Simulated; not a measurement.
**Sn3GeO4: further runs on a relaxed guess**

Aim: for this structure of Sn3GeO4, compute bands, density of states and charges, tighten the relaxation, test it by its phonons and get the carriers' masses.

Method: DFT PBE, scalar-relativistic, plane waves, PAW.

3 further runs of the same task are left out: 1 that didn't finish, 2 set aside as unsound or not needed. Runs told in other sessions of the task aren't counted.

### Step 1. The system as given

The structure is tetragonal, space group P4mm (No. 99). The conventional cell has a = 5.382 Å, b = 5.382 Å, c = 4.967 Å, α = 90.00°, β = 90.00°, γ = 90.00°. Sn (site symmetry 4mm) has 4 O at 2.27 Å in its first shell of neighbours. Around Sn (site symmetry 2mm) lie 4 O at 2.24 Å. Ge (site symmetry 4mm) has 4 O at 2.11 Å in its first shell of neighbours. O (site symmetry m) has 1 Ge at 2.11 Å and 3 Sn at 2.24 to 2.27 Å in its first shell of neighbours.

Coordinates:

```xyz
8
Lattice="5.3819 0.0000 0.0000 0.0000 5.3819 0.0000 0.0000 0.0000 4.9671" Properties=species:S:1:pos:R:3 pbc="T T T"
Sn    0.0000    0.0000    1.2081
Sn    0.0000    2.6909    3.8094
Sn    2.6909    0.0000    3.8094
Ge    2.6909    2.6909    1.0005
O     4.0113    1.3706    0.0267
O     1.3706    4.0113    0.0267
O     4.0113    4.0113    0.0267
O     1.3706    1.3706    0.0267
```

The cell was relaxed beforehand at this level, from a generated guess; it needn't be the stable form of this composition. At a tolerance of 0.02 Å it has space group P4mm (No. 99); it has 17.98 Å³/atom, an uncorrected energy of -1.20 eV/atom over the elements.

### Step 2. Static run: bands, density of states and charges

File input.yaml:

```yaml
crystal:
  lattice:
    - [5.3818903536, 0.0, 0.0]
    - [0.0, 5.3818903536, 0.0]
    - [0.0, 0.0, 4.967059904]
  atoms:
    - { symbol: Sn, position: [0.0, 0.0, 0.2432234915] }
    - { symbol: Sn, position: [0.0, 0.5, 0.7669393886] }
    - { symbol: Sn, position: [0.5, 0.0, 0.7669393886] }
    - { symbol: Ge, position: [0.5, 0.5, 0.2014175734] }
    - { symbol: O, position: [0.7453349546, 0.2546650454, 0.0053700395] }
    - { symbol: O, position: [0.2546650454, 0.7453349546, 0.0053700395] }
    - { symbol: O, position: [0.7453349546, 0.7453349546, 0.0053700395] }
    - { symbol: O, position: [0.2546650454, 0.2546650454, 0.0053700395] }
basis:
  ecutwfc: 420
kpoints:
  mp_grid: { grid: [6, 6, 6] }
  band_path:
    path:
      - [[0.0, 0.0, 0.0], [0.0, 0.5, 0.0], [0.5, 0.5, 0.0], [0.0, 0.0, 0.0], [0.0, 0.0, 0.5], [0.0, 0.5, 0.5], [0.5, 0.5, 0.5], [0.0, 0.0, 0.5]]
      - [[0.0, 0.5, 0.0], [0.0, 0.5, 0.5]]
      - [[0.5, 0.5, 0.0], [0.5, 0.5, 0.5]]
    npoints: 14
hamiltonian:
  xc: pbe
scf:
  occupations: { method: gaussian, width: 0.02 }
  n_extra_bands: 20
output:
  forces: true
  stress: true
  eigenvalues: true
  populations: true
  dos: { projected: true, de: 0.02, nscf_kmesh: { grid: [9, 9, 9] } }
  bader: true
  write_density: true
  write_potential: true
  elf: true
  volumetric_format: npy
```

The run is started by

```console
$ dft run input.yaml --threads 1 --pin off --max-ram 2560MiB --backend cpu --events-out ev --progress --plain --runs-dir out
```

Log:

```text
Warning: RAYON_NUM_THREADS=1 ignored (pool sized by the plan → 1); use --threads N
scf.n_extra_bands = 20 over 40 filled bands (N_el = 80.0): the run solves 60 bands
Engine: dft, x86_64-unknown-linux-gnu
Pseudopotentials: kind: paw
Pseudopotential: Sn, paw, valence charge 14, recommended cutoff 420 eV (normal), Sn.paw
Pseudopotential: Ge, paw, valence charge 14, recommended cutoff 420 eV (normal), Ge.paw
Pseudopotential: O, paw, valence charge 6, recommended cutoff 420 eV (normal), O.paw
Functional definition: PBE
  parameter kappa = 0.804
  parameter beta = 0.06672455060314922
  exchange = pbe_x(kappa = kappa, mu = beta*pi^2/3)
  correlation = pbe_c(beta = beta)
Crystal: 8 atoms, lattice volume = 143.870 Å³
Basis set: ecut = 420 eV, 2785 PW (Γ), exchange–correlation on 72×72×72 points (8 copies of the dense FFT grid, shifted against one another)
Bands: 60, of which v1, the nominal top of the filled ones, is band 40 counted from 1 (39 counted from 0)
Symmetry: 8 space group operations
Space group: P4mm (ITA 99), of the structure as read, at distance tolerance 5.2e-5 Å
k-points: 40 of 216 (time reversal used)
Non-local potential: Sn, projectors of the file, l = 0: 2, l = 1: 2, l = 2: 2, l = 3: 2
Non-local potential: Ge, projectors of the file, l = 0: 2, l = 1: 2, l = 2: 3, l = 3: 1
Non-local potential: O, projectors of the file, l = 0: 2, l = 1: 2, l = 2: 1
PAW form: soft (Blöchl's): semilocal exchange-correlation on the pseudo side does not see the compensation charge
PAW one-centre angular grid: Sn, 590 points (default); XC on 64 Gauss nodes
PAW one-centre angular grid: Ge, 590 points (default); XC on 64 Gauss nodes
PAW one-centre angular grid: O, 110 points (default); XC on 64 Gauss nodes
Initial density: superposition of atomic densities (neutral atoms: chi_scale 0, normalization atom), corrected by the library's trained network
Initial wavefunctions: pseudopotential atomic-orbital guess
Functional: x = pbe(κ = 0.804, μ = 0.2195149727645171), c = pbe(β = 0.06672455060314922)
SCF iter   1: F=—  HF=-24637.118320 eV  |F-HF|=—  |Δ(HF+E_count)|=         —  Δρ=1.61e-3  dr2=2.59e-3  ethr=1.77e-3  ⟨swp⟩=6.0  Hψ=10278  notcnv=0  defer=215
preconditioner: auto → Resta (q_TF=auto, 2.474 Å⁻¹)  ε∞=2.6  [insulator: Δε(μ)=0.723 eV  Ē_g=21.718 eV  σ=0.020 eV  W_gap=1.00  n_scr=30 (ndim 8)  ℏωp=27.7 eV  f_vac=0.037  D(μ)=0.00/eV (n_scr^D=0)  ε∞_Penn≈2.6]
SCF iter   2: F=—  HF=-24637.117600 eV  |F-HF|=—  |Δ(HF+E_count)|=   7.20e-4  Δρ=9.61e-4  dr2=1.12e-3  ethr=3.23e-6  ⟨swp⟩=2.0  Hψ=4582  notcnv=0  defer=561
SCF iter   3: F=—  HF=-24637.118555 eV  |F-HF|=—  |Δ(HF+E_count)|=   9.55e-4  Δρ=7.00e-4  dr2=5.65e-4  ethr=1.40e-6  ⟨swp⟩=2.0  Hψ=3650  notcnv=0  defer=561
SCF iter   4: F=—  HF=-24637.118338 eV  |F-HF|=—  |Δ(HF+E_count)|=   2.16e-4  Δρ=1.88e-4  dr2=3.43e-5  ethr=7.07e-7  ⟨swp⟩=2.0  Hψ=3425  notcnv=0  defer=561
SCF iter   5: F=—  HF=-24637.118249 eV  |F-HF|=—  |Δ(HF+E_count)|=   8.94e-5  Δρ=9.90e-5  dr2=1.44e-5  ethr=4.29e-8  ⟨swp⟩=2.0  Hψ=3425  notcnv=0  defer=561
SCF iter   6: F=—  HF=-24637.118250 eV  |F-HF|=—  |Δ(HF+E_count)|=   8.05e-7  Δρ=4.24e-5  dr2=2.57e-6  ethr=1.80e-8  ⟨swp⟩=2.0  Hψ=3425  notcnv=0  defer=561
SCF iter   7: F=—  HF=-24637.118249 eV  |F-HF|=—  |Δ(HF+E_count)|=   4.51e-7  Δρ=1.48e-5  dr2=2.68e-7  ethr=3.21e-9  ⟨swp⟩=2.4  Hψ=3423  notcnv=0  defer=561
SCF iter   8: F=-24637.118249 eV  HF=-24637.118249 eV  |F-HF|=2.00e-10  |Δ(HF+E_count)|=   2.69e-8  Δρ=2.79e-6  dr2=9.33e-9  ethr=1.25e-10  ⟨swp⟩=18.5  Hψ=19710  notcnv=0
SCF 1 converged in 8 iterations: F = -24637.118249 eV  dr2 = 9.33e-9
NSCF: frozen V_eff on 129 k-points
NSCF: frozen V_eff on 75 k-points
SCF converged after 8 iterations
Free energy (F): -24637.118249 eV
Harris-Foulkes:  -24637.118249 eV  (|F-HF|=2.00e-10)
Internal energy: -24637.118249 eV  (E = F + TS)
E sigma→0 (E₀):  -24637.118249 eV
Fermi energy:    8.850374 eV
--- Per-component energies (eV) ---
  E_band       = -494.417867
  E_kinetic    = 1367.323561
  E_local      = -7237.718816  (includes V_loc(G=0)·N_el)
  E_nonlocal   = 511.270079
  E_hartree    = 3552.494422
  E_xc         = -1517.405554
  E_vxc        = -727.523778  (∫ρ·V_xc dr)
  E_paw        = -15056.461914  (= ΣΔE_a)
  E_vpaw       = -1512.772489  (= ΣTr[D̂ρ^β])
  E_aug_tail   = 0.009832  (compensation charges beyond the density's cutoff)
  E_ewald      = -6256.629858
  E_smearing   = -0.000000  (= −TS)
  E_closure    = -0.000000  (closes the sum)
  Σ components = -24637.118249   (vs F -24637.118249, Δ=0.00e0)
--- Forces (eV/Å), atoms counted from 1 ---
  atom   1  Sn     0.00000000     0.00000000    -0.00382807
  atom   2  Sn    -0.00000000     0.00000000     0.00269678
  atom   3  Sn    -0.00000000     0.00000000     0.00269678
  atom   4  Ge     0.00000000     0.00000000    -0.00149454
  atom   5  O      0.00198094    -0.00198094    -0.00002046
  atom   6  O     -0.00198094     0.00198094    -0.00002046
  atom   7  O      0.00198094     0.00198094    -0.00002046
  atom   8  O     -0.00198094    -0.00198094    -0.00002046
  max |Σ_I F_I| component: 1.09e-5 eV/Å
--- Stress (GPa, compression-positive) ---
        0.018019       0.000000      -0.000000
        0.000000       0.018019       0.000000
       -0.000000       0.000000       0.030892
  P = ⅓ Tr σ = 0.0223 GPa (0.223 kbar)
--- Band table (eV; the first three rows and the last of 40) ---
  k-point 0: bands = ["-16.0976", "-16.0578", "-16.0501", "-16.0501", "-16.0130", "-13.0581", "-13.0198", "-13.0198", "-12.8073", "-12.7957", "-12.7767", "-12.7229", "-12.7229", "-12.7222", "-12.6994", "-12.6979", "-12.6650", "-12.6650", "-12.6646", "-12.6245", "-11.3016", "-9.7028", "-9.7028", "-8.7893", "-0.7111", "-0.0661", "1.0703", "2.3296", "2.5617", "2.5617", "3.8017", "3.8017", "5.4201", "5.7259", "5.7259", "6.3595", "6.4790", "6.6774", "6.9310", "8.4552", "9.2111", "9.2111", "10.6416", "12.6934", "13.0835", "13.4133", "13.7122", "13.7122", "14.1566", "14.1566", "15.6063", "15.6063", "15.8996", "16.3222", "16.4289", "17.1257", "19.0674", "19.0966", "19.0966", "21.2358"]
  k-point 1: bands = ["-16.0976", "-16.0578", "-16.0501", "-16.0501", "-16.0129", "-13.0557", "-13.0149", "-13.0149", "-12.8061", "-12.7980", "-12.7734", "-12.7254", "-12.7254", "-12.7242", "-12.6994", "-12.6983", "-12.6706", "-12.6706", "-12.6653", "-12.6247", "-11.2954", "-9.6966", "-9.6966", "-8.7894", "-0.7023", "-0.0426", "0.5944", "2.5805", "2.5805", "3.0588", "3.7062", "3.7062", "5.4062", "5.7213", "5.7213", "6.3597", "6.4790", "6.5142", "6.7443", "8.2333", "9.5680", "9.5680", "10.3797", "12.7866", "12.9132", "12.9132", "13.3713", "13.7412", "14.8668", "14.8668", "15.1634", "15.1634", "15.8093", "16.5346", "16.6301", "17.3228", "19.7191", "19.7191", "19.9817", "21.2962"]
  k-point 2: bands = ["-16.0975", "-16.0577", "-16.0501", "-16.0501", "-16.0127", "-13.0507", "-13.0043", "-13.0043", "-12.8038", "-12.8028", "-12.7658", "-12.7321", "-12.7321", "-12.7295", "-12.6994", "-12.6991", "-12.6808", "-12.6808", "-12.6666", "-12.6251", "-11.2831", "-9.6843", "-9.6843", "-8.7897", "-0.6950", "0.0058", "0.0899", "2.6185", "2.6185", "3.5314", "3.5314", "4.2712", "5.3789", "5.7133", "5.7133", "6.2072", "6.3595", "6.4058", "6.4781", "7.4953", "10.1681", "10.4769", "10.4769", "12.2609", "12.2609", "12.5933", "13.5938", "13.5938", "13.8884", "14.3238", "16.0838", "16.0838", "16.1649", "17.1056", "17.3216", "17.9818", "20.9354", "20.9354", "21.2151", "21.4284"]
  k-point 39: bands = ["-16.0987", "-16.0576", "-16.0503", "-16.0503", "-16.0124", "-13.0663", "-12.9766", "-12.9766", "-12.8805", "-12.8183", "-12.7719", "-12.7719", "-12.7552", "-12.7510", "-12.7046", "-12.7046", "-12.6844", "-12.6685", "-12.6326", "-12.6326", "-9.9846", "-9.9510", "-9.9510", "-9.8153", "0.5192", "1.3507", "1.3536", "1.3536", "3.3888", "3.4616", "3.5430", "3.5430", "3.9133", "3.9133", "4.0379", "4.3463", "6.9737", "7.1142", "7.1142", "7.1762", "11.0182", "11.0693", "11.4777", "11.4777", "14.1624", "14.1624", "14.2489", "14.2991", "14.4457", "15.1783", "15.2702", "15.2702", "17.7633", "18.0842", "18.1297", "18.1297", "20.4170", "20.4170", "20.4947", "20.8125"]
--- Löwdin populations: 8 sites ---
  site symbol       q [e]
     0     Sn     13.1775
     1     Sn     13.1641
     2     Sn     13.1641
     3     Ge     13.3262
     4      O      6.7281
     5      O      6.7281
     6      O      6.7281
     7      O      6.7281
  spilling = 0.003195 (of n_electrons = 80.000000)
--- Bader charges: 8 sites ---
  site symbol  charge [e]  shift [e]
     0     Sn      1.2664     0.0014
     1     Sn      1.2770     0.0023
     2     Sn      1.2770     0.0023
     3     Ge      1.1999     0.0027
     4      O     -1.2551     0.0022
     5      O     -1.2551     0.0022
     6      O     -1.2551     0.0022
     7      O     -1.2551     0.0022
  estimated error of the sums over rays = 5.1e-4 e
```

It took 7.1 min on 1 thread of Intel Xeon at 2.50GHz (Skylake/Cascade Lake), shared host; peak memory 0.86 GiB.

Site by site:

```
atom  Löwdin electrons  Bader charge (e)  Bader volume (Å³)
 Sn1             13.18             +1.27               23.3
 Sn2             13.16             +1.28               23.8
 Sn3             13.16             +1.28               23.8
 Ge4             13.33             +1.20               19.3
  O5              6.73             -1.26               13.4
  O6              6.73             -1.25               13.4
  O7              6.73             -1.26               13.4
  O8              6.73             -1.26               13.4
```

The Löwdin counts miss 0.26 of the 80 electrons, which the atomic orbitals do not span, so they are no charges.

From bands.tsv, the levels nearest the gap at the path's corners, in eV from the valence-band top:

```tsv
point	band 37	band 38	band 39	band 40	band 41	band 42	band 43	band 44
Γ	-2.01	-1.81	-1.56	-0.04	0.72	0.72	2.15	4.20
X	-2.39	-2.33	-0.58	-0.44	2.29	2.77	3.02	3.36
M	-2.36	-2.21	-2.21	-2.09	2.71	3.16	3.54	3.54
Γ	-2.01	-1.81	-1.56	-0.04	0.72	0.72	2.15	4.20
Z	-2.24	-2.13	-2.01	-1.64	1.67	2.77	2.77	3.64
R	-1.94	-1.81	-1.56	-1.46	1.93	2.13	2.96	3.52
A	-1.52	-1.38	-1.38	-1.31	2.53	2.58	2.99	2.99
Z	-2.24	-2.13	-2.01	-1.64	1.67	2.77	2.77	3.64
X	-2.39	-2.33	-0.58	-0.44	2.29	2.77	3.02	3.36
R	-1.94	-1.81	-1.56	-1.46	1.93	2.13	2.96	3.52
M	-2.36	-2.21	-2.21	-2.09	2.71	3.16	3.54	3.54
A	-1.52	-1.38	-1.38	-1.31	2.53	2.58	2.99	2.99
```

Highest filled and lowest empty level along the path:

```
distance (1/Å)  highest filled (eV)  lowest empty (eV)
          0.00                -0.04               0.72
          0.17                -0.01               0.94
          0.33                -0.04               1.45
          0.50                -0.30               2.08
          0.67                -0.52               2.34
          0.83                -1.01               2.65
          1.00                -1.57               2.68
          1.17                -2.09               2.71
          1.40                -1.04               2.58
          1.64                -0.15               1.77
          1.88                -0.02               0.88
          2.08                -0.07               0.79
          2.26                -0.42               1.29
          2.44                -1.13               1.67
          2.63                -1.64               1.67
          2.79                -1.61               1.90
          2.96                -1.53               2.03
          3.13                -1.47               1.89
          3.29                -1.46               1.92
          3.46                -1.39               2.01
          3.63                -1.34               2.29
          3.79                -1.31               2.53
          4.03                -1.33               1.99
          4.26                -1.49               1.90
          4.50                -1.63               1.79
          4.66                -0.45               2.29
          4.84                -0.66               2.46
          5.03                -1.05               2.27
          5.21                -1.44               1.94
          5.34                -2.04               2.70
          5.52                -1.76               2.64
          5.70                -1.45               2.56
          5.88                -1.31               2.53
```

Counts of states by energy window (eV from the valence-band top), total and by projection:

| from | to | total | Sn 5s | Sn 5p | Ge 4p | O 2p |
| --- | --- | --- | --- | --- | --- | --- |
| -8 | -7 | 2.88 | 1.27 | 0.07 | 0.02 | 1.32 |
| -7 | -6 | 1.96 | 0.54 | 0.23 | 0.09 | 0.91 |
| -6 | -5 | 4.93 | 0.30 | 0.75 | 0.33 | 3.32 |
| -5 | -4 | 4.26 | 0.12 | 0.57 | 0.21 | 3.22 |
| -4 | -3 | 4.41 | 0.08 | 0.53 | 0.12 | 3.56 |
| -3 | -2 | 5.60 | 0.41 | 0.70 | 0.23 | 4.03 |
| -2 | -1 | 3.57 | 0.84 | 0.77 | 0.28 | 1.40 |
| -1 | 0 | 1.26 | 0.34 | 0.17 | 0.06 | 0.53 |
| 0 | 1 | 0.03 | 0.00 | 0.02 | 0.00 | 0.00 |
| 1 | 2 | 0.97 | 0.06 | 0.53 | 0.13 | 0.09 |
| 2 | 3 | 4.35 | 0.31 | 2.18 | 0.50 | 0.68 |
| 3 | 4 | 3.53 | 0.38 | 1.59 | 0.55 | 0.63 |
| 4 | 5 | 3.38 | 0.10 | 1.58 | 0.72 | 0.46 |
| 5 | 6 | 4.50 | 0.10 | 2.29 | 0.90 | 0.58 |

Below -8 eV lie 51 or so more states.

Density in a lattice plane of the grid's cell (edges 5.38 and 4.97 Å, at 0.500 of the third edge), which holds Sn and Ge.

Ten even steps from '0' (-0.01 e/Å³) to '9' (36.23 e/Å³):
```
000000000000000000000000
000000000000000000000000
221000000000000000000012
431000000000000000000013
321000000000000000000012
110000000000000000000001
000000000000000000000000
000000000000000000000000
000000000000000000000000
000000000000000000000000
000000000000000000000000
000000000000000000000000
000000000001210000000000
000000000016961000000000
000000000015851000000000
000000000001110000000000
000000000000000000000000
000000000000000000000000
```
Columns run along the first of these edges and rows up along the second, over one cell in 24 and 18 even steps from the bottom left corner. Atoms in the plane (fractional): Sn at (0.00, 0.77), Ge at (0.50, 0.20).

ELF in the same plane.

Values, 12 rows by 12 columns:
```
0.24 0.24 0.13 0.09 0.07 0.08 0.08 0.08 0.07 0.09 0.13 0.24
0.01 0.12 0.23 0.11 0.05 0.03 0.02 0.03 0.05 0.11 0.23 0.12
0.00 0.07 0.32 0.19 0.05 0.01 0.01 0.01 0.05 0.19 0.32 0.07
0.09 0.25 0.41 0.33 0.06 0.03 0.03 0.03 0.06 0.33 0.41 0.25
0.44 0.49 0.56 0.31 0.08 0.21 0.35 0.21 0.08 0.31 0.56 0.49
0.71 0.72 0.52 0.15 0.27 0.74 0.86 0.74 0.27 0.15 0.52 0.72
0.65 0.49 0.16 0.15 0.67 0.81 0.79 0.81 0.67 0.15 0.16 0.49
0.11 0.07 0.04 0.25 0.61 0.56 0.45 0.56 0.61 0.25 0.04 0.07
0.01 0.01 0.03 0.18 0.41 0.21 0.03 0.21 0.41 0.18 0.03 0.01
0.01 0.02 0.04 0.11 0.27 0.12 0.04 0.12 0.27 0.11 0.04 0.02
0.05 0.06 0.06 0.09 0.17 0.24 0.17 0.24 0.17 0.09 0.06 0.06
0.14 0.11 0.10 0.09 0.12 0.16 0.18 0.16 0.12 0.09 0.10 0.11
```
Columns run along the first of these edges and rows up along the second, over one cell in 12 and 12 even steps from the bottom left corner. Atoms in the plane (fractional): Sn at (0.00, 0.77), Ge at (0.50, 0.20).

Both are smooth fields of the valence electrons: close to the nuclei they are not physical.

The highest ELF values outside the cores: 0.91 beside Ge, off the lines to its neighbours, 1.4 Å from Ge; 0.84 in the shell around O, 0.6 Å from O; 0.78 beside Sn, off the lines to its neighbours, 1.4 Å from Sn.

### Step 3. Tight relaxation for the response runs, on the response runs' mesh and smearing

File input.yaml:

```yaml
crystal:
  lattice:
    - [5.3818903536, 0.0, 0.0]
    - [0.0, 5.3818903536, 0.0]
    - [0.0, 0.0, 4.967059904]
  atoms:
    - { symbol: Sn, position: [0.0, 0.0, 0.2432234915] }
    - { symbol: Sn, position: [0.0, 0.5, 0.7669393886] }
    - { symbol: Sn, position: [0.5, 0.0, 0.7669393886] }
    - { symbol: Ge, position: [0.5, 0.5, 0.2014175734] }
    - { symbol: O, position: [0.7453349546, 0.2546650454, 0.0053700395] }
    - { symbol: O, position: [0.2546650454, 0.7453349546, 0.0053700395] }
    - { symbol: O, position: [0.7453349546, 0.7453349546, 0.0053700395] }
    - { symbol: O, position: [0.2546650454, 0.2546650454, 0.0053700395] }
basis:
  ecutwfc: 420
kpoints:
  mp_grid: { grid: [6, 6, 6] }
hamiltonian:
  xc: pbe
scf:
  occupations: { method: fixed }
output:
  forces: true
  stress: true
  eigenvalues: true
relax:
  adjacent_minimum: "off"
  f_tol: 0.001
  max_steps: 60
  cell: { stress_tol: 0.01 }
```

The run is started by

```console
$ dft run input.yaml --threads 1 --pin off --max-ram 2560MiB --backend cpu --events-out ev --progress --plain --runs-dir out
```

Log, shortened:

```text
Warning: RAYON_NUM_THREADS=1 ignored (pool sized by the plan → 1); use --threads N
[...]
[... 5 set-up lines as earlier in the session ...]
[...]
Crystal: 8 atoms, lattice volume = 143.870 Å³
Basis set: ecut = 420 eV, 2785 PW (Γ), exchange–correlation on 72×72×72 points (8 copies of the dense FFT grid, shifted against one another)
Bands: 48, of which v1, the nominal top of the filled ones, is band 40 counted from 1 (39 counted from 0)
[... 2 set-up lines as earlier in the session ...]
k-points: 40 of 216 (time reversal used)
[...]
  F+E_penalty+E_count = -24637.11822179 eV   max|allowed force component| = 6.480e-4 eV/Å   (the final SCF, on the basis selected at the relaxed cell)
  cell:  # Å, volume = 144.1371 Å³
    - [5.382017818678854, 1.236324053797835e-35, -4.747484366583687e-33]
    - [1.236324053797835e-35, 5.382017818678854, 0.0]
    - [-4.381553263408846e-33, 0.0, 4.97606043476052]
  atoms:
    - { symbol: Sn, position: [4.7215730436876885e-22, -4.721573043685542e-22, 0.2428210024896054] }
    - { symbol: Sn, position: [4.721573043683394e-22, 0.49999999999999994, 0.7673473840455329] }
    - { symbol: Sn, position: [0.49999999999999994, -4.721573043685542e-22, 0.7673473840455329] }
    - { symbol: Ge, position: [0.49999999999999994, 0.49999999999999994, 0.20105849199143747] }
    - { symbol: O, position: [0.7453629597608507, 0.25463704023914907, 0.00535643438197284] }
    - { symbol: O, position: [0.25463704023914907, 0.7453629597608507, 0.00535643438197284] }
    - { symbol: O, position: [0.7453629597608507, 0.7453629597608507, 0.00535643438197284] }
    - { symbol: O, position: [0.25463704023914907, 0.25463704023914907, 0.00535643438197284] }
```

Wall time 3.6 min (1 thread of Intel Xeon at 2.50GHz (Skylake/Cascade Lake), shared host); peak memory 0.52 GiB.

Step by step:

```
step  E - E(step 1) (eV/cell)  largest force component (eV/Å)  pressure (GPa)  volume (Å³)
   1                   0.0000                          0.0039            0.02       143.87
   2                   0.0008                          0.0109            0.01       144.18
   3                   0.0007                          0.0005            0.00       144.14
   4                   0.0000                          0.0006            0.01       144.14
```

Step 1 is the start. Step 4 repeats the geometry before it on a plane-wave basis chosen anew for that cell, so its energy need not be comparable with the rows above.

|  | before | after | change |
| --- | --- | --- | --- |
| a (Å) | 5.382 | 5.382 | 0.0 % |
| b (Å) | 5.382 | 5.382 | 0.0 % |
| c (Å) | 4.967 | 4.976 | +0.2 % |
| volume (Å³/atom) | 17.98 | 18.02 | +0.2 % |
| shortest distance (Å) | 2.106 | 2.106 | 0.0 % |
| space group (0.01 Å) | P4mm | P4mm | same |

Forces and stress were held to the start's 8 operations: a distortion of lower symmetry was not tested.

[end of part 1 of 2]
